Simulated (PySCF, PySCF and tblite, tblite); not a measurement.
# C11H15N: conformers and averaged spectra, part 2 of 2

PySCF and tblite. Atoms count from 0. Earlier steps stand in the parts before.

### 5 Shieldings, conformer 2: PBE0/6-31G*

The job: settings as JSON, then the geometry in Å.

```
{"job": {"xc": "PBE0", "basis": "6-31G*", "kind": "nmr", "pop": false}, "charge": 0, "multiplicity": 1}
C      0.330014     2.508077    -0.799005
N     -0.168209     1.214863    -0.392901
C     -1.308409     1.271132     0.511632
C     -2.459110     0.363797     0.078532
C     -2.115974    -1.114501     0.208213
C     -0.951270    -1.512406    -0.701592
C      0.401328    -1.120879    -0.177783
C      1.320211    -2.103022     0.155376
C      2.610157    -1.786723     0.545993
C      2.996603    -0.460448     0.590166
C      2.089548     0.535997     0.280198
C      0.780878     0.226968    -0.086643
H     -0.474743     3.043556    -1.305540
H      0.683641     3.130553     0.035989
H      1.145800     2.370022    -1.507016
H     -1.005362     1.001631     1.533999
H     -1.669652     2.302487     0.535365
H     -3.329563     0.592049     0.697942
H     -2.712936     0.587700    -0.959498
H     -2.994384    -1.704138    -0.063934
H     -1.865657    -1.347609     1.245863
H     -0.966136    -2.594582    -0.846548
H     -1.097954    -1.038023    -1.675815
H      1.024234    -3.141185     0.090430
H      3.309027    -2.570089     0.798889
H      4.003569    -0.195365     0.878981
H      2.404452     1.566562     0.340869
```

Log:

```text
coarse grid: 22312 points
cycle   1  E = -482.4056781853  dE =  2.012e+00  |g| = 4.888e-01  |ddm| = 4.989e+00
cycle   2  E = -482.4077701562  dE = -2.092e-03  |g| = 4.984e-01  |ddm| = 1.189e+00
cycle   3  E = -482.4743630719  dE = -6.659e-02  |g| = 5.311e-02  |ddm| = 6.264e-01
cycle   4  E = -482.4746367320  dE = -2.737e-04  |g| = 4.177e-02  |ddm| = 1.032e-01
cycle   5  E = -482.4750987121  dE = -4.620e-04  |g| = 8.995e-03  |ddm| = 5.648e-02
cycle   6  E = -482.4751177134  dE = -1.900e-05  |g| = 3.158e-03  |ddm| = 1.393e-02
cycle   7  E = -482.4751201551  dE = -2.442e-06  |g| = 5.512e-04  |ddm| = 3.496e-03
final grid: 214864 points
cycle   8  E = -482.3702520300  dE = -8.510e-05  |g| = 1.047e-02  |ddm| = 5.602e-02
cycle   9  E = -482.3702513286  dE =  7.014e-07  |g| = 1.082e-02  |ddm| = 2.464e-02
cycle  10  E = -482.3702824895  dE = -3.116e-05  |g| = 1.055e-03  |ddm| = 1.307e-02
cycle  11  E = -482.3702827097  dE = -2.202e-07  |g| = 4.890e-04  |ddm| = 1.880e-03
cycle  12  E = -482.3702827678  dE = -5.807e-08  |g| = 1.139e-04  |ddm| = 6.093e-04
cycle  13  E = -482.3702827707  dE = -2.903e-09  |g| = 4.973e-05  |ddm| = 1.827e-04
cycle  14  E = -482.3702827713  dE = -6.389e-10  |g| = 9.195e-06  |ddm| = 6.448e-05
converged SCF energy = -482.3702827713

GIAO shielding tensors (ppm)
atom      isotropic    diamagn.    paramagn.     s11        s22        s33       span
  0 C      153.722     247.643     -93.922    128.300    143.708    189.156     60.856
  1 N      214.925     321.891    -106.966    170.223    230.984    243.568     73.345
  2 C      140.636     244.053    -103.417    122.298    127.505    172.106     49.808
  3 C      163.871     243.187     -79.316    156.825    163.652    171.136     14.310
  4 C      168.281     243.623     -75.342    162.259    168.391    174.194     11.935
  5 C      158.547     249.040     -90.494    144.172    162.913    168.554     24.382
  6 C       65.791     252.550    -186.760     -8.649     29.791    176.230    184.879
  7 C       71.890     260.063    -188.173    -19.063     68.873    165.860    184.923
  8 C       80.513     256.702    -176.189    -11.531     67.942    185.129    196.660
  9 C       75.560     257.221    -181.660    -18.599     61.742    183.538    202.137
 10 C       84.643     262.098    -177.455     -0.057     65.917    188.069    188.126
 11 C       51.036     251.462    -200.426    -20.318     21.794    151.633    171.951
 12 H       29.405      30.862      -1.458     24.015     28.495     35.705     11.689
 13 H       29.156      30.905      -1.749     24.983     26.891     35.595     10.612
 14 H       29.721      30.675      -0.954     25.641     27.535     35.987     10.346
 15 H       29.679      31.240      -1.561     25.437     29.529     34.070      8.634
 16 H       29.238      32.101      -2.863     23.218     30.937     33.561     10.343
 17 H       30.724      29.994       0.730     25.460     29.370     37.343     11.884
 18 H       30.498      30.709      -0.211     26.472     29.784     35.237      8.765
 19 H       30.444      30.070       0.374     24.976     29.233     37.123     12.147
 20 H       31.144      30.615       0.529     27.446     30.011     35.974      8.529
 21 H       29.660      31.812      -2.152     23.611     29.628     35.742     12.131
 22 H       29.290      32.020      -2.730     26.683     28.450     32.736      6.053
 23 H       25.162      30.993      -5.831     20.880     24.703     29.902      9.022
 24 H       25.438      26.907      -1.468     21.708     26.722     27.885      6.177
 25 H       25.162      27.391      -2.229     21.311     26.173     28.002      6.692
 26 H       25.452      32.892      -7.440     20.416     24.675     31.265     10.849
```

Wall time 48 s (1 thread of Arm Neoverse V1, shared host); peak memory 1.1 GiB.

This run: HOMO -5.52 eV, LUMO 0.49 eV; dipole 1.15 D.

### 6 Boltzmann average: properties at PBE0/6-31G*

The job: settings as JSON, then the geometry in Å.

```
{"job": {"study": "conf", "smiles": "CN1CCCCc2ccccc21", "search": {"seed": 9563, "n_embed": 60, "ff_keep": 14, "window": 3.0, "nmax": 10, "temps": [180, 230, 298.15, 330, 400], "t_ref": 298.15, "order": 0.0005}, "level": {"nmr": {"xc": "PBE0", "basis": "6-31G*"}}, "kind": "conf"}, "charge": 0, "multiplicity": 1}
C      0.330014     2.508077    -0.799005
N     -0.168209     1.214863    -0.392901
C     -1.308409     1.271132     0.511632
C     -2.459110     0.363797     0.078532
C     -2.115974    -1.114501     0.208213
C     -0.951270    -1.512406    -0.701592
C      0.401328    -1.120879    -0.177783
C      1.320211    -2.103022     0.155376
C      2.610157    -1.786723     0.545993
C      2.996603    -0.460448     0.590166
C      2.089548     0.535997     0.280198
C      0.780878     0.226968    -0.086643
H     -0.474743     3.043556    -1.305540
H      0.683641     3.130553     0.035989
H      1.145800     2.370022    -1.507016
H     -1.005362     1.001631     1.533999
H     -1.669652     2.302487     0.535365
H     -3.329563     0.592049     0.697942
H     -2.712936     0.587700    -0.959498
H     -2.994384    -1.704138    -0.063934
H     -1.865657    -1.347609     1.245863
H     -0.966136    -2.594582    -0.846548
H     -1.097954    -1.038023    -1.675815
H      1.024234    -3.141185     0.090430
H      3.309027    -2.570089     0.798889
H      4.003569    -0.195365     0.878981
H      2.404452     1.566562     0.340869
```

Log:

```text
conformer  sym    E(xTB)   E(DFT)   G(298.15 K)  weight  dipole/D
    1     C1      0.000    0.759    0.704   0.2336    1.358
    2     C1      0.153    0.000    0.000   0.7664    1.152

mean shielding (ppm) by class
class atoms           180 K      230 K   298.15 K      330 K      400 K
  0 C  0            153.935    154.034     154.14     154.18     154.25
  1 N  1            215.053    215.112    215.175    215.199     215.24
  2 C  2            141.051    141.243     141.45    141.526    141.661
  3 C  3            164.737    165.138    165.569    165.729    166.011
  4 C  4            168.509    168.614    168.727    168.769    168.842
  5 C  5            159.206    159.511    159.839    159.961    160.176
  6 C  6             66.385      66.66     66.955     67.065     67.258
  7 C  7             72.095      72.19     72.291     72.329     72.396
  8 C  8             80.672     80.745     80.824     80.853     80.905
  9 C  9             75.478      75.44       75.4     75.384     75.358
 10 C  10             84.71     84.741     84.774     84.786     84.808
 11 C  11            51.594     51.853      52.13     52.233     52.415
 12 H  12,13,14      29.445     29.453     29.462     29.465     29.471
 13 H  15,16         29.422     29.406     29.388     29.381     29.369
 14 H  17,18         30.622     30.627     30.633     30.635     30.639
 15 H  19,20         30.784      30.78     30.775     30.773      30.77
 16 H  21,22         29.474     29.474     29.473     29.473     29.472
 17 H  23            25.173     25.178     25.184     25.186      25.19
 18 H  24            25.446      25.45     25.454     25.456     25.458
 19 H  25            25.161      25.16     25.159     25.159     25.158
 20 H  26            25.481     25.495      25.51     25.515     25.525
```

The search (ETKDG and KDG, MMFF94s, GFN2-xTB) embedded 60 structures, kept 3 distinct ones after the force field and 3 after xTB; 2 were carried on (window 3.0 kcal/mol at the search's own energies). Energies: PBE0/6-31G* with D3(BJ).

The conformers at 298 K:

```csv
no.,group,mirror pair,ΔE xTB,ΔE DFT,ΔG,weight (%),μ (D),"A, B, C (GHz)"
1,C1,yes,0.00,0.76,0.70,23.4,1.36,"1.38, 0.95, 0.64"
2,C1,yes,0.15,0.00,0.00,76.6,1.15,"1.46, 0.89, 0.61"
```

Energies in kcal/mol. ΔG holds xTB vibrations and rotation, symmetry numbers and mirror pairs.

Weights (%) by temperature:

```csv
no.,180 K,230 K,298 K,330 K,400 K
2,88.1,82.6,76.6,74.4,70.6
1,11.9,17.4,23.4,25.6,29.4
```

Other ways of weighting, at the same temperature:

```csv
scheme,2,1,mean μ (D)
DFT free energy,77,23,1.20
"DFT energy, symmetry counted",78,22,1.20
DFT energy alone,78,22,1.20
"xTB energy, symmetry counted",44,56,1.27
xTB free energy,41,59,1.27
lowest conformer only,100,0,1.15
equal weights,50,50,1.25
conformers found from three starts alone,100,0,1.15
```

Shifts against references run at the same level (13C TMS 196.4, 1H TMS 32.41, 15N NH3 261.4 ppm of shielding), by class of atoms, at 298 K:

```csv
atoms,environment,no. 2,no. 1,average
C11,aromatic carbon bearing nitrogen,145.4,140.7,144.3
C6,substituted aromatic carbon,130.6,125.6,129.4
C7,aromatic CH,124.5,122.8,124.1
C9,aromatic CH,120.8,121.5,121.0
C8,aromatic CH,115.9,114.5,115.6
C10,aromatic CH,111.7,111.2,111.6
C2,sp3 CH2 bonded to N,55.8,52.3,54.9
C0,methyl carbon bonded to N,42.7,40.9,42.2
C5,sp3 CH2 on an aromatic ring,37.8,32.3,36.5
C3,sp3 CH2 in a ring,32.5,25.2,30.8
C4,sp3 CH2 in a ring,28.1,26.2,27.7
H25,hydrogen on an aromatic CH,7.25,7.26,7.25
H23,hydrogen on an aromatic CH,7.25,7.16,7.23
H24,hydrogen on an aromatic CH,6.97,6.91,6.96
H26,hydrogen on an aromatic CH,6.96,6.71,6.90
"H15, H16",hydrogen on an sp3 CH2 bonded to N,2.95,3.26,3.02
"H12, H13, H14",hydrogen on a methyl carbon bonded to N,2.98,2.84,2.95
"H21, H22",hydrogen on an sp3 CH2 on an aromatic ring,2.94,2.95,2.94
"H17, H18",hydrogen on an sp3 CH2 in a ring,1.80,1.71,1.78
"H19, H20",hydrogen on an sp3 CH2 in a ring,1.62,1.70,1.64
N1,aniline-type nitrogen,46.5,45.4,46.3
```

Effective distances for nuclear Overhauser effects, ⟨r⁻⁶⟩^(−1/6) over all pairs of two classes (Å): H25···H26 2.44; H23···H24 2.46; H24···H25 2.47; H12···H26 2.51; H15···H17 2.54; H21···H23 2.54; H17···H19 2.55; H19···H21 2.56.

### 7 Summary of results

The summary covers parts 1 to 2.

| quantity | value |
| --- | --- |
| conformers | 2; the first in weight is no. 2 (C1), 77 % at 298 K |
| root-mean-square dipole | 1.20 D |
| averaged 13C shifts (PBE0/6-31G*) | 144.3, 129.4, 124.1, 121.0, 115.6, 111.6, 54.9, 42.2, 36.5, 30.8, 27.7 ppm |
| averaged 1H shifts (PBE0/6-31G*) | 7.25, 7.23, 6.96, 6.90, 3.02, 2.95, 2.94, 1.78, 1.64 ppm |

In words: Conformer 2 leads with 77 % at 298 K, and its share goes from 88 % at 180 K to 71 % at 400 K. xTB puts no. 1 lowest, DFT no. 2. Among conformers over 5 %, C3 differs by 7.3 ppm, while the average moves by 1.3 ppm from 180 to 400 K.
